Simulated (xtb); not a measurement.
**C4H10Ge (SMILES C[C@@H]1C[C@H]1[GeH3]) at GFN1-xTB**

Aim: the energy change on altering one bond length of C4H10Ge at GFN1-xTB, from 2 runs. 

The results are computed with xtb 6.7.1.

4 further runs of the same task are left out: 4 set aside as unsound or not needed.

## 1. The system as given

C4H10Ge: 15 atoms, total charge 0, spin state singlet. SMILES: `C[C@@H]1C[C@H]1[GeH3]`. The shape comes from GFN2-xTB, which is rough for such elements, and wasn't checked as a minimum.

Bond lengths: C1–C2 1.507 Å, C2–C3 1.492 Å, C2–C4 1.503 Å, C3–C4 1.506 Å, C4–Ge5 1.948 Å, C1–H6 1.089 Å, C1–H7 1.089 Å, C1–H8 1.088 Å, C2–H9 1.086 Å, C3–H10 1.081 Å, C3–H11 1.080 Å, C4–H12 1.084 Å, Ge5–H13 1.496 Å, Ge5–H14 1.495 Å, Ge5–H15 1.496 Å. Some angles: C1–C2–C3 120.2°, C1–C2–C4 120.0°, C3–C2–C4 60.4°, C2–C3–C4 60.2°, C2–C4–C3 59.5°, C2–C4–Ge5 120.1°, C3–C4–Ge5 119.9°, C1–C2–H9 113.5°, C3–C2–H9 116.3°, C4–C2–H9 116.7°.

## 2. Energy and forces at GFN1-xTB

Contents of input.inp:

```
$chrg 0
$spin 0
$end
```

Contents of mol.xyz:

```xyz
15

C      1.51349    -0.27659     1.45748
C      0.62880    -0.47879     0.25427
C      0.82344     0.35351    -0.96867
C     -0.39528     0.55963    -0.10901
Ge    -2.14750     0.01709    -0.76472
H      1.01040    -0.61299     2.36274
H      2.43765    -0.84298     1.34991
H      1.76584     0.77494     1.57483
H      0.35071    -1.51556     0.09089
H      0.69736    -0.11708    -1.93407
H      1.59192     1.11251    -0.95361
H     -0.38533     1.45476     0.50291
H     -3.10656    -0.24804     0.35187
H     -2.02008    -1.23637    -1.56888
H     -2.76487     1.05598    -1.64593
```

Command:

```console
$ xtb mol.xyz --grad --json --gfn 1 -I input.inp -P 1 > out.txt
```

Output:

```text
* xtb version 6.7.1
[...]
          :  # basis functions                  46          :
[...]
          :  # electrons                        30          :
[...]
          :  Hamiltonian                  GFN1-xTB          :
[...]
          :  net charge                          0          :
          :  unpaired electrons                  0          :
[...]
   *** convergence criteria satisfied after 11 iterations ***
[...]
         ::                     SUMMARY                     ::
         :::::::::::::::::::::::::::::::::::::::::::::::::::::
         :: total energy             -15.483492389396 Eh    ::
         :: gradient norm              0.012559844851 Eh/a0 ::
         :: HOMO-LUMO gap              5.503985373794 eV    ::
         ::.................................................::
         :: SCC energy               -15.690682459050 Eh    ::
         :: -> electrostatic           0.020174759066 Eh    ::
         :: repulsion energy           0.212399349766 Eh    ::
         :: dispersion energy         -0.005209280112 Eh    ::
         :: halogen bond corr.         0.000000000000 Eh    ::
         :: add. restraining           0.000000000000 Eh    ::
         :: total charge               0.000000000000 e     ::
         :::::::::::::::::::::::::::::::::::::::::::::::::::::
[...]
        15        2.0000           -0.4422461             -12.0341 (HOMO)
        16                         -0.2399784              -6.5301 (LUMO)
[...]
     #   Z sym  total        # sym  WBO       # sym  WBO       # sym  WBO
 ---------------------------------------------------------------------------
     1   6 C    3.996 --     2 C    1.016     8 H    0.985     7 H    0.982
                             6 H    0.981
     2   6 C    3.957 --     1 C    1.016     3 C    0.987     9 H    0.959
                             4 C    0.944
     3   6 C    3.958 --     2 C    0.987    11 H    0.977    10 H    0.965
                             4 C    0.948
     4   6 C    3.936 --     5 Ge   0.989     3 C    0.948    12 H    0.946
                             2 C    0.944
     5  32 Ge   3.933 --     4 C    0.989    14 H    0.919    15 H    0.916
                            13 H    0.916
     6   1 H    1.005 --     1 C    0.981
     7   1 H    1.006 --     1 C    0.982
     8   1 H    1.002 --     1 C    0.985
[...]
          | TOTAL ENERGY              -15.483492389396 Eh   |
          | GRADIENT NORM               0.012559844851 Eh/α |
          | HOMO-LUMO GAP               5.503985373794 eV   |
           -------------------------------------------------
[...]
```

Standard error:

```text
normal termination of xtb
```

Wall time 0.1 s (1 thread of AMD EPYC, shared host).

## 3. The distorted shape, same level

Contents of struc.xyz:

```xyz
15

C      1.508515    -0.724141     1.151529
C      0.623825    -0.926341    -0.051681
C      0.818465    -0.094041    -1.274621
C     -0.400255     0.112079    -0.414961
Ge    -2.152475    -0.430461    -1.070671
H      1.005425    -1.060541     2.056789
H      2.432675    -1.290531     1.043959
H      1.760865     0.327389     1.268879
H      0.345735    -1.963111    -0.215061
H      0.692385    -0.564631    -2.240021
H      1.586945     0.664959    -1.259561
H     -0.385330     1.454760     0.502910
H     -3.111535    -0.695591     0.045919
H     -2.025055    -1.683921    -1.874831
H     -2.769845     0.608429    -1.951881
```

Command:

```console
$ xtb struc.xyz --gfn 1 --grad -u 0 > out.txt
```

Output:

```text
* xtb version 6.7.1
[...]
          :  # basis functions                  46          :
[...]
          :  # electrons                        30          :
[...]
          :  Hamiltonian                  GFN1-xTB          :
[...]
          :  net charge                          0          :
          :  unpaired electrons                  0          :
[...]
   *** convergence criteria satisfied after 11 iterations ***
[...]
         ::                     SUMMARY                     ::
         :::::::::::::::::::::::::::::::::::::::::::::::::::::
         :: total energy             -15.419347389292 Eh    ::
         :: gradient norm              0.098466188091 Eh/a0 ::
         :: HOMO-LUMO gap              5.336875745888 eV    ::
         ::.................................................::
         :: SCC energy               -15.608981567499 Eh    ::
         :: -> electrostatic           0.018062455249 Eh    ::
         :: repulsion energy           0.195267901821 Eh    ::
         :: dispersion energy         -0.005633723614 Eh    ::
         :: halogen bond corr.         0.000000000000 Eh    ::
         :: add. restraining           0.000000000000 Eh    ::
         :: total charge              -0.000000000000 e     ::
         :::::::::::::::::::::::::::::::::::::::::::::::::::::
[...]
        15        2.0000           -0.4434534             -12.0670 (HOMO)
        16                         -0.2473268              -6.7301 (LUMO)
[...]
     #   Z sym  total        # sym  WBO       # sym  WBO       # sym  WBO
 ---------------------------------------------------------------------------
     1   6 C    3.995 --     2 C    1.014     8 H    0.985     7 H    0.983
                             6 H    0.981
     2   6 C    3.959 --     1 C    1.014     3 C    0.981     9 H    0.958
                             4 C    0.955
     3   6 C    3.959 --     2 C    0.981    11 H    0.976    10 H    0.965
                             4 C    0.960
     4   6 C    3.886 --     5 Ge   1.044     3 C    0.960     2 C    0.955
                            12 H    0.818
     5  32 Ge   4.045 --     4 C    1.044    15 H    0.919    13 H    0.919
                            14 H    0.918    12 H    0.121
     6   1 H    1.006 --     1 C    0.981
     7   1 H    1.005 --     1 C    0.983
     8   1 H    1.007 --     1 C    0.985
[...]
          | TOTAL ENERGY              -15.419347389292 Eh   |
          | GRADIENT NORM               0.098466188091 Eh/α |
          | HOMO-LUMO GAP               5.336875745888 eV   |
           -------------------------------------------------
[...]
```

Standard error:

```text
normal termination of xtb
```

Run time: 0.11 s. Hardware: 1 thread of AMD EPYC, shared host.

## 4. Summary of results

Level: GFN1-xTB.

```
                                                          quantity          value
                                         first shape: total energy   -15.48349 Eh
                                        first shape: dipole moment         1.75 D
                                          first shape: HOMO energy      -12.03 eV
                                          first shape: LUMO energy       -6.53 eV
                                        first shape: HOMO–LUMO gap        5.50 eV
                                    first shape: dispersion energy  -13.68 kJ/mol
                             first shape: largest force on an atom     0.349 eV/Å
                                     distorted shape: total energy   -15.41935 Eh
                                    distorted shape: dipole moment         1.80 D
                                      distorted shape: HOMO energy      -12.07 eV
                                      distorted shape: LUMO energy       -6.73 eV
                                    distorted shape: HOMO–LUMO gap        5.34 eV
                                distorted shape: dispersion energy  -14.79 kJ/mol
                         distorted shape: largest force on an atom     4.006 eV/Å
energy change with the C4–H12 bond stretched from 1.084 to 1.626 Å       1.745 eV
```

What this shows: With the C4–H12 bond stretched from 1.084 to 1.626 Å the energy rises by 1.75 eV (168 kJ/mol). The first shape isn't relaxed at this level, so the change isn't measured from a minimum. The largest force (first shape) is 0.35 eV/Å: the shape isn't a stationary point for this species at this level.
